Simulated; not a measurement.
# SiTe3: a trial structure relaxed, part 2 of 2

Aim: relax a trial structure of SiTe3 and see where it ends.

DFT PBE, scalar-relativistic, plane waves, PAW.

## (4) Relaxation on the finer mesh

The end of the coarse run is made exact in the group found at a tolerance of 0.06 Å and reduced to its primitive cell.

The input, input.yaml:

```yaml
crystal:
  lattice:
    - [0.0, 3.7364061701, 3.7364061701]
    - [3.7364061701, 0.0, 3.7364061701]
    - [3.7364061701, 3.7364061701, 0.0]
  atoms:
    - { symbol: Si, position: [0.0, 0.0, 0.0] }
    - { symbol: Te, position: [0.75, 0.75, 0.75] }
    - { symbol: Te, position: [0.5, 0.5, 0.5] }
    - { symbol: Te, position: [0.25, 0.25, 0.25] }
basis:
  ecutwfc: 420
kpoints:
  mp_grid: { grid: [12, 12, 12] }
hamiltonian:
  xc: pbe
scf:
  occupations: { method: gaussian, width: 0.1 }
output:
  forces: true
  stress: true
  eigenvalues: true
  write_density: true
  write_potential: true
  elf: true
  volumetric_format: npy
relax:
  adjacent_minimum: "off"
  f_tol: 0.01
  max_steps: 80
  cell: { stress_tol: 0.05 }
```

On the command line:

```sh
$ dft run input.yaml --threads 1 --pin off --max-ram 2560MiB --backend cpu --events-out ev --progress --plain --runs-dir out
```

What it wrote:

```text
Warning: RAYON_NUM_THREADS=1 ignored (pool sized by the plan → 1); use --threads N
Engine: dft, x86_64-unknown-linux-gnu
Pseudopotentials: kind: paw
Pseudopotential: Si, paw, valence charge 4, recommended cutoff 420 eV (normal), Si.paw
Pseudopotential: Te, paw, valence charge 16, recommended cutoff 420 eV (normal), Te.paw
Functional definition: PBE
  parameter kappa = 0.804
  parameter beta = 0.06672455060314922
  exchange = pbe_x(kappa = kappa, mu = beta*pi^2/3)
  correlation = pbe_c(beta = beta)
Crystal: 4 atoms, lattice volume = 104.326 Å³
Basis set: ecut = 420 eV, 2085 PW (Γ), exchange–correlation on 72×72×72 points (8 copies of the dense FFT grid, shifted against one another)
Bands: 32, of which v1, the nominal top of the filled ones, is band 26 counted from 1 (25 counted from 0)
Symmetry: 48 space group operations
Space group: Fm-3m (ITA 225), of the structure as read, at distance tolerance 4.7e-5 Å
k-points: 72 of 1728
Non-local potential: Si, projectors of the file, l = 0: 2, l = 1: 2, l = 2: 2
Non-local potential: Te, projectors of the file, l = 0: 2, l = 1: 2, l = 2: 2, l = 3: 2
PAW form: soft (Blöchl's): semilocal exchange-correlation on the pseudo side does not see the compensation charge
PAW one-centre angular grid: Si, 110 points (default); XC on 64 Gauss nodes
PAW one-centre angular grid: Te, 590 points (default); XC on 64 Gauss nodes
Initial density: superposition of atomic densities (neutral atoms: chi_scale 0, normalization atom), corrected by the library's trained network
Initial wavefunctions: pseudopotential atomic-orbital guess
Functional: x = pbe(κ = 0.804, μ = 0.2195149727645171), c = pbe(β = 0.06672455060314922)
SCF iter   1: F=—  HF=-21573.671741 eV  |F-HF|=—  |Δ(HF+E_count)|=         —  Δρ=1.43e-3  dr2=2.08e-3  ethr=1.77e-3  ⟨swp⟩=7.8  Hψ=10394  notcnv=0
preconditioner: auto → Kerker (q_TF=auto, 2.429 Å⁻¹)  [metal: Δε(μ)=0.035 eV  Ē_g=7.930 eV  σ=0.100 eV  W_gap=0.19  n_scr=26 (ndim 8)  ℏωp=17.1 eV  f_vac=0.000  D(μ)=2.31/eV (n_scr^D=14)]
SCF iter   2: F=—  HF=-21573.670050 eV  |F-HF|=—  |Δ(HF+E_count)|=   1.69e-3  Δρ=8.55e-4  dr2=8.05e-4  ethr=3.99e-6  ⟨swp⟩=2.0  Hψ=4408  notcnv=0
SCF iter   3: F=—  HF=-21573.670348 eV  |F-HF|=—  |Δ(HF+E_count)|=   2.98e-4  Δρ=3.27e-4  dr2=8.66e-5  ethr=1.55e-6  ⟨swp⟩=3.0  Hψ=3812  notcnv=0
SCF iter   4: F=—  HF=-21573.670379 eV  |F-HF|=—  |Δ(HF+E_count)|=   3.14e-5  Δρ=1.13e-4  dr2=1.26e-5  ethr=1.67e-7  ⟨swp⟩=2.0  Hψ=2813  notcnv=0
SCF iter   5: F=—  HF=-21573.670376 eV  |F-HF|=—  |Δ(HF+E_count)|=   2.77e-6  Δρ=2.28e-5  dr2=5.81e-7  ethr=2.43e-8  ⟨swp⟩=2.0  Hψ=3768  notcnv=0
SCF iter   6: F=-21573.670376 eV  HF=-21573.670377 eV  |F-HF|=8.64e-8  |Δ(HF+E_count)|=   1.56e-7  Δρ=7.83e-6  dr2=7.39e-8  ethr=1.92e-10  ⟨swp⟩=13.1  Hψ=17818  notcnv=0
SCF 1 converged in 6 iterations: F = -21573.670376 eV  dr2 = 7.39e-8
relax step   1: F+E_penalty+E_count = -21573.67037647 eV  Δ(F+E_penalty+E_count) = +0.000e0 eV  max|allowed force component| = 3.614e-19 eV/Å  Δτ_max = 0.0000 Å  P = -0.597 GPa  Ω = 104.326 Å³  (6 SCF iters, dr2 threshold 1.00e-7 eV, accepted)
Crystal: 4 atoms, lattice volume = 102.781 Å³
Basis set: ecut = 420 eV, 1989 PW (Γ), exchange–correlation on 72×72×72 points (8 copies of the dense FFT grid, shifted against one another)
Initial density: handed on by an earlier stage of this run
Initial wavefunctions: those handed on with the density
iter 1 solved again at ethr=1.69e-6 eV; its pass at ethr=3.10e-3 eV (dr2=8.78e-4 eV) is discarded
SCF iter   1: F=—  HF=-21573.672743 eV  |F-HF|=—  |Δ(HF+E_count)|=         —  Δρ=5.08e-4  dr2=8.97e-4  ethr=1.69e-6  ⟨swp⟩=1.9  Hψ=12035  notcnv=0
preconditioner: auto → Kerker (q_TF=auto, 2.435 Å⁻¹)  [metal: Δε(μ)=0.028 eV  Ē_g=8.000 eV  σ=0.100 eV  W_gap=0.16  n_scr=26 (ndim 8)  ℏωp=17.2 eV  f_vac=0.000  D(μ)=2.25/eV (n_scr^D=14)]
SCF iter   2: F=—  HF=-21573.672584 eV  |F-HF|=—  |Δ(HF+E_count)|=   1.59e-4  Δρ=2.78e-4  dr2=2.64e-4  ethr=1.69e-6  ⟨swp⟩=1.1  Hψ=2312  notcnv=0
SCF iter   3: F=—  HF=-21573.672518 eV  |F-HF|=—  |Δ(HF+E_count)|=   6.58e-5  Δρ=5.64e-5  dr2=3.55e-6  ethr=5.08e-7  ⟨swp⟩=2.0  Hψ=2850  notcnv=0
SCF iter   4: F=-21573.672518 eV  HF=-21573.672518 eV  |F-HF|=9.79e-8  |Δ(HF+E_count)|=   2.84e-7  Δρ=1.74e-5  dr2=3.44e-7  ethr=7.69e-10  ⟨swp⟩=12.3  Hψ=17744  notcnv=0
SCF 2 converged in 4 iterations: F = -21573.672518 eV  dr2 = 3.44e-7
  Residual-converged pass: ⟨swp⟩=1.0  Hψ=2594  notcnv=0  max |occ|·‖R‖ = 7.1e-9 eV (tolerance 1.0e-8 eV)  dr2=3.44e-7  dr2_onsite=1.06e-7  max |Δocc| = 9.6e-11
relax step   2: F+E_penalty+E_count = -21573.67251809 eV  Δ(F+E_penalty+E_count) = -2.142e-3 eV  max|allowed force component| = 1.265e-18 eV/Å  Δτ_max = 0.0000 Å  P = +0.222 GPa  Ω = 102.781 Å³  energy of the carried Pulay correction = +2.767e-4 eV  (4 SCF iters, dr2 threshold 4.00e-7 eV, accepted)
Crystal: 4 atoms, lattice volume = 103.195 Å³
iter 1 solved again at ethr=1.39e-7 eV; its pass at ethr=3.10e-3 eV (dr2=7.23e-5 eV) is discarded
SCF iter   1: F=—  HF=-21573.672748 eV  |F-HF|=—  |Δ(HF+E_count)|=         —  Δρ=1.37e-4  dr2=6.58e-5  ethr=1.39e-7  ⟨swp⟩=2.1  Hψ=11422  notcnv=0
preconditioner: auto → Kerker (q_TF=auto, 2.434 Å⁻¹)  [metal: Δε(μ)=0.026 eV  Ē_g=7.986 eV  σ=0.100 eV  W_gap=0.14  n_scr=26 (ndim 8)  ℏωp=17.1 eV  f_vac=0.000  D(μ)=2.28/eV (n_scr^D=14)]
SCF iter   2: F=—  HF=-21573.672728 eV  |F-HF|=—  |Δ(HF+E_count)|=   1.94e-5  Δρ=7.17e-5  dr2=1.82e-5  ethr=1.27e-7  ⟨swp⟩=1.1  Hψ=2320  notcnv=0
SCF iter   3: F=—  HF=-21573.672724 eV  |F-HF|=—  |Δ(HF+E_count)|=   4.29e-6  Δρ=1.40e-5  dr2=2.82e-7  ethr=3.51e-8  ⟨swp⟩=2.0  Hψ=2827  notcnv=0
SCF iter   4: F=-21573.672724 eV  HF=-21573.672724 eV  |F-HF|=2.17e-9  |Δ(HF+E_count)|=   3.55e-8  Δρ=4.89e-6  dr2=2.58e-8  ethr=2.37e-10  ⟨swp⟩=11.2  Hψ=16571  notcnv=0
SCF 3 converged in 4 iterations: F = -21573.672724 eV  dr2 = 2.58e-8
relax step   3: F+E_penalty+E_count = -21573.67272407 eV  Δ(F+E_penalty+E_count) = -2.060e-4 eV  max|allowed force component| = 2.385e-18 eV/Å  Δτ_max = 0.0000 Å  P = -0.004 GPa  Ω = 103.195 Å³  energy of the carried Pulay correction = +2.021e-4 eV  (4 SCF iters, dr2 threshold 1.23e-7 eV, accepted)
Initial wavefunctions: pseudopotential atomic-orbital guess (no wavefunctions were taken with the density)
iter 1 solved again at ethr=1.38e-7 eV; its pass at ethr=3.10e-3 eV (dr2=7.17e-5 eV) is discarded
SCF iter   1: F=—  HF=-21573.672528 eV  |F-HF|=—  |Δ(HF+E_count)|=         —  Δρ=1.07e-5  dr2=3.82e-8  ethr=1.38e-7  ⟨swp⟩=3.1  Hψ=16070  notcnv=0
preconditioner: auto → Kerker (q_TF=auto, 2.434 Å⁻¹)  [metal: Δε(μ)=0.027 eV  Ē_g=7.985 eV  σ=0.100 eV  W_gap=0.15  n_scr=26 (ndim 8)  ℏωp=17.1 eV  f_vac=0.000  D(μ)=2.28/eV (n_scr^D=14)]
SCF iter   2: F=—  HF=-21573.672521 eV  |F-HF|=—  |Δ(HF+E_count)|=   6.57e-6  Δρ=6.01e-6  dr2=1.64e-8  ethr=7.34e-11  ⟨swp⟩=3.0  Hψ=4667  notcnv=0
SCF iter   3: F=—  HF=-21573.672521 eV  |F-HF|=—  |Δ(HF+E_count)|=   1.32e-8  Δρ=1.08e-6  dr2=1.46e-9  ethr=3.14e-11  ⟨swp⟩=2.9  Hψ=4119  notcnv=0
SCF iter   4: F=—  HF=-21573.672521 eV  |F-HF|=—  |Δ(HF+E_count)|=  4.37e-11  Δρ=3.05e-7  dr2=1.18e-10  ethr=2.81e-12  ⟨swp⟩=2.1  Hψ=3823  notcnv=0
SCF iter   5: F=-21573.672521 eV  HF=-21573.672521 eV  |F-HF|=7.28e-12  |Δ(HF+E_count)|=  1.46e-11  Δρ=9.09e-8  dr2=6.40e-12  ethr=1.00e-12  ⟨swp⟩=7.9  Hψ=11355  notcnv=0
SCF 4 converged in 5 iterations: F = -21573.672521 eV  dr2 = 6.40e-12
relax step   4: F+E_penalty+E_count = -21573.67252140 eV  Δ(F+E_penalty+E_count) = +2.027e-4 eV  max|allowed force component| = 2.223e-18 eV/Å  Δτ_max = 0.0000 Å  P = -0.005 GPa  Ω = 103.195 Å³  stress off target by 4.57e-3 GPa  SCF on the basis re-selected at this cell (its energy is not comparable with the rows above)  (5 SCF iters)
basis re-selected at this cell: Δ(F+E_penalty+E_count) = +2.027e-4 eV, ΔP = -0.000 GPa vs the last step (what re-selecting the basis moved, of the pressure what is left beyond the Pulay correction that the steps carried, after the strain that the cell walked since its last selection, with what the two solves' SCF thresholds leave and, on support functions, any second-order correction that the steps lacked; it is no measure of the basis error at this ecutwfc). This SCF's stress stands 4.57e-3 GPa from its target on what of the cell is left free (relax.cell.stress_tol is 5.00e-2 GPa) and its largest allowed force component is 2.22e-18 eV/Å (relax.f_tol is 1.00e-2 eV/Å): within both
SCF converged after 5 iterations
Free energy (F): -21573.672521 eV
Harris-Foulkes:  -21573.672521 eV  (|F-HF|=7.28e-12)
Internal energy: -21573.661118 eV  (E = F + TS)
E sigma→0 (E₀):  -21573.666820 eV
Entropy (-TS):   -0.011404 eV (-2.851 meV/atom)
Fermi energy:    10.775790 eV
--- Per-component energies (eV) ---
  E_band       = -679.865928
  E_kinetic    = 577.068554
  E_local      = -3501.227485  (includes V_loc(G=0)·N_el)
  E_nonlocal   = -905.844061
  E_hartree    = 2323.535535
  E_xc         = -427.059026
  E_vxc        = -357.709831  (∫ρ·V_xc dr)
  E_paw        = -14497.338455  (= ΣΔE_a)
  E_vpaw       = -1139.223796  (= ΣTr[D̂ρ^β])
  E_aug_tail   = -0.000402  (compensation charges beyond the density's cutoff)
  E_ewald      = -5142.795777
  E_smearing   = -0.011404  (= −TS)
  E_closure    = 0.000000  (closes the sum)
  Σ components = -21573.672521   (vs F -21573.672521, Δ=0.00e0)
--- Forces (eV/Å), atoms counted from 1 ---
  atom   1  Si    -0.00000000     0.00000000    -0.00000000
  atom   2  Te     0.00000000     0.00000000     0.00000000
  atom   3  Te     0.00000000    -0.00000000    -0.00000000
  atom   4  Te    -0.00000000    -0.00000000    -0.00000000
  max |Σ_I F_I| component: 3.61e-19 eV/Å
--- Stress (GPa, compression-positive) ---
       -0.004570      -0.000000      -0.000000
       -0.000000      -0.004570      -0.000000
       -0.000000      -0.000000      -0.004570
  P = ⅓ Tr σ = -0.0046 GPa (-0.046 kbar)
--- Band table (eV; the first three rows and the last of 72) ---
  k-point 0: bands = ["-26.7735", "-26.7735", "-26.7730", "-26.7730", "-26.7730", "-26.4155", "-26.4155", "-26.4078", "-26.4078", "-26.4078", "-26.4017", "-26.4017", "-26.4017", "-26.4010", "-26.4010", "-3.1965", "0.7290", "1.5688", "5.4373", "7.2148", "7.2148", "7.2148", "7.3110", "7.3110", "7.3110", "8.8234", "8.8234", "8.8234", "13.6697", "13.6697", "15.0205", "15.0205"]
  k-point 1: bands = ["-26.7735", "-26.7735", "-26.7730", "-26.7730", "-26.7729", "-26.4153", "-26.4153", "-26.4077", "-26.4077", "-26.4077", "-26.4019", "-26.4018", "-26.4018", "-26.4012", "-26.4012", "-3.1479", "0.6776", "1.4910", "5.3001", "6.6758", "6.9258", "6.9258", "7.5885", "7.5885", "8.0263", "8.8352", "8.8352", "9.2133", "13.8708", "13.8708", "14.6145", "14.9472"]
  k-point 2: bands = ["-26.7735", "-26.7735", "-26.7731", "-26.7731", "-26.7728", "-26.4146", "-26.4146", "-26.4074", "-26.4074", "-26.4072", "-26.4025", "-26.4021", "-26.4021", "-26.4018", "-26.4018", "-3.0036", "0.5153", "1.2845", "4.9439", "6.4688", "6.6509", "6.6509", "7.7215", "7.7215", "8.8987", "9.0190", "9.0190", "10.1487", "13.6630", "14.4154", "14.4154", "14.7207"]
  k-point 71: bands = ["-26.7736", "-26.7732", "-26.7731", "-26.7728", "-26.7728", "-26.4126", "-26.4126", "-26.4068", "-26.4066", "-26.4044", "-26.4044", "-26.4042", "-26.4042", "-26.4040", "-26.4019", "-0.9871", "-0.6618", "-0.6618", "2.6738", "6.5641", "6.5641", "6.9038", "7.0500", "10.7336", "10.7358", "11.2863", "11.2863", "12.3949", "12.9189", "12.9189", "13.0993", "17.8530"]
--- Relaxed structure (3 steps of the walk, 3 accepted, 1 SCFs on fresh bases) ---
  F+E_penalty+E_count = -21573.67252140 eV   max|allowed force component| = 2.223e-18 eV/Å   (the final SCF, on the basis selected at the relaxed cell)
  cell:  # Å, volume = 103.1953 Å³
    - [1.5286116098686774e-34, 3.7228600333554747, 3.7228600333554747]
    - [3.7228600333554747, 1.0691058840368783e-50, 3.7228600333554747]
    - [3.7228600333554747, 3.7228600333554747, 1.019074406579118e-34]
  atoms:
    - { symbol: Si, position: [-5.275097169417226e-35, 7.84248870259031e-35, 5.409538634392633e-35] }
    - { symbol: Te, position: [0.7499999999999999, 0.7499999999999999, 0.7499999999999999] }
    - { symbol: Te, position: [0.49999999999999994, 0.49999999999999994, 0.49999999999999994] }
    - { symbol: Te, position: [0.24999999999999997, 0.24999999999999997, 0.24999999999999997] }
```

Run time: 41 s. Hardware: 1 thread of AMD EPYC 7R32 (Zen 2), shared host; peak memory 0.53 GiB.

Step by step:

| step | energy from step 1 (eV/cell) | largest force component (eV/Å) | pressure (GPa) | volume (Å³) |
| --- | --- | --- | --- | --- |
| 1 | 0.0000 | 0.0000 | -0.60 | 104.33 |
| 2 | -0.0021 | 0.0000 | 0.22 | 102.78 |
| 3 | -0.0023 | 0.0000 | 0.00 | 103.20 |
| 4 | -0.0021 | 0.0000 | 0.00 | 103.20 |

Step 1 is the start. Step 4 repeats the geometry before it on a plane-wave basis chosen anew for that cell, so its energy need not be comparable with the rows above.

Lengths and angles in the start's conventional setting:

|  | before | after | change |
| --- | --- | --- | --- |
| a (Å) | 7.473 | 7.446 | -0.4 % |
| b (Å) | 7.473 | 7.446 | -0.4 % |
| c (Å) | 7.473 | 7.446 | -0.4 % |
| volume (Å³/atom) | 26.08 | 25.80 | -1.1 % |
| shortest distance (Å) | 3.236 | 3.224 | -0.4 % |
| space group (0.01 Å) | Fm-3m | Fm-3m | same |

Forces and stress were held to the start's 48 operations: a distortion of lower symmetry was not tested.

Axes a, b and c in the maps are those of this run's conventional cell (a, b, c = 7.446, 7.446, 7.446 Å).

Density in a lattice plane of the grid's cell (edges 7.45 and 7.45 Å, at 0.000 of the third edge), which holds Si and Te.

Values in e/Å³, 12 rows by 12 columns:
```
 0.33  0.33  0.14  0.08  0.21  0.88  3.70  0.88  0.21  0.08  0.14  0.33
 0.17  0.14  0.10  0.09  0.11  0.21  0.29  0.21  0.11  0.09  0.10  0.14
 0.08  0.08  0.09  0.09  0.09  0.08  0.08  0.08  0.09  0.09  0.09  0.08
 0.29  0.21  0.11  0.09  0.10  0.14  0.17  0.14  0.10  0.09  0.11  0.21
 3.70  0.88  0.21  0.08  0.14  0.33  0.33  0.33  0.14  0.08  0.21  0.88
16.62  3.70  0.29  0.08  0.17  0.33  0.03  0.33  0.17  0.08  0.29  3.70
 3.70  0.88  0.21  0.08  0.14  0.33  0.33  0.33  0.14  0.08  0.21  0.88
 0.29  0.21  0.11  0.09  0.10  0.14  0.17  0.14  0.10  0.09  0.11  0.21
 0.08  0.08  0.09  0.09  0.09  0.08  0.08  0.08  0.09  0.09  0.09  0.08
 0.17  0.14  0.10  0.09  0.11  0.21  0.29  0.21  0.11  0.09  0.10  0.14
 0.33  0.33  0.14  0.08  0.21  0.88  3.70  0.88  0.21  0.08  0.14  0.33
 0.03  0.33  0.17  0.08  0.29  3.70 16.62  3.70  0.29  0.08  0.17  0.33
```
Columns run along the first of these edges and rows up along the second, over one cell in 12 and 12 even steps from the bottom left corner. Atoms in the plane (fractional): Si at (0.00, 0.00), Si at (0.50, 0.50), Te at (0.00, 0.50), Te at (0.50, 1.00).

ELF in the same plane.

Values, 12 rows by 12 columns:
```
0.69 0.80 0.38 0.11 0.45 0.49 0.26 0.48 0.45 0.11 0.39 0.80
0.52 0.38 0.16 0.10 0.18 0.45 0.51 0.45 0.18 0.10 0.16 0.39
0.11 0.11 0.10 0.11 0.10 0.11 0.11 0.11 0.10 0.10 0.10 0.11
0.51 0.45 0.18 0.10 0.16 0.38 0.52 0.39 0.16 0.10 0.18 0.45
0.26 0.49 0.45 0.11 0.38 0.80 0.69 0.80 0.39 0.11 0.45 0.48
0.23 0.26 0.51 0.11 0.52 0.69 0.86 0.69 0.52 0.11 0.51 0.26
0.26 0.48 0.45 0.11 0.39 0.80 0.69 0.80 0.38 0.11 0.45 0.49
0.51 0.45 0.18 0.10 0.16 0.39 0.52 0.38 0.16 0.10 0.18 0.45
0.11 0.11 0.10 0.10 0.10 0.11 0.11 0.11 0.10 0.11 0.10 0.11
0.52 0.39 0.16 0.10 0.18 0.45 0.51 0.45 0.18 0.10 0.16 0.38
0.69 0.80 0.39 0.11 0.45 0.48 0.26 0.49 0.45 0.11 0.38 0.80
0.86 0.69 0.52 0.11 0.51 0.26 0.23 0.26 0.51 0.11 0.52 0.69
```
Columns run along the first of these edges and rows up along the second, over one cell in 12 and 12 even steps from the bottom left corner. Atoms in the plane (fractional): Si at (0.00, 0.00), Si at (0.50, 0.50), Te at (0.00, 0.50), Te at (0.50, 1.00).

Both are smooth fields of the valence electrons: close to the nuclei they are not physical.

The highest ELF values outside the cores: 0.82 in the shell around Si, 0.9 Å from Si; 0.61 on the Te–Si line, 1.3 Å from Te; 0.57 beside Te, off the lines to its neighbours, 1.3 Å from Te.

## (5) Summary of results

The summary covers parts 1 to 2. Changes of volume or cell count from the first structure of part 1.

| quantity | value |
| --- | --- |
| symmetry at the end (tolerance 0.05 Å) | space group Fm-3m (No. 225) |
| conventional cell | a = 7.446 Å, b = 7.446 Å, c = 7.446 Å, α = 90.00°, β = 90.00°, γ = 90.00° |
| volume | 25.80 Å³/atom |
| energy over the elements | +0.50 eV/atom |
| gap on the mesh | none (metal) |

What this shows: The space group Fm-3m (No. 225) is kept, and the volume per atom shrinks by 30.8 % from the first guess. With a positive formation energy it can't be a ground state. No finished test with a distortion of lower symmetry is shown, so the end may be a saddle point. The runs treat Te without spin-orbit coupling.
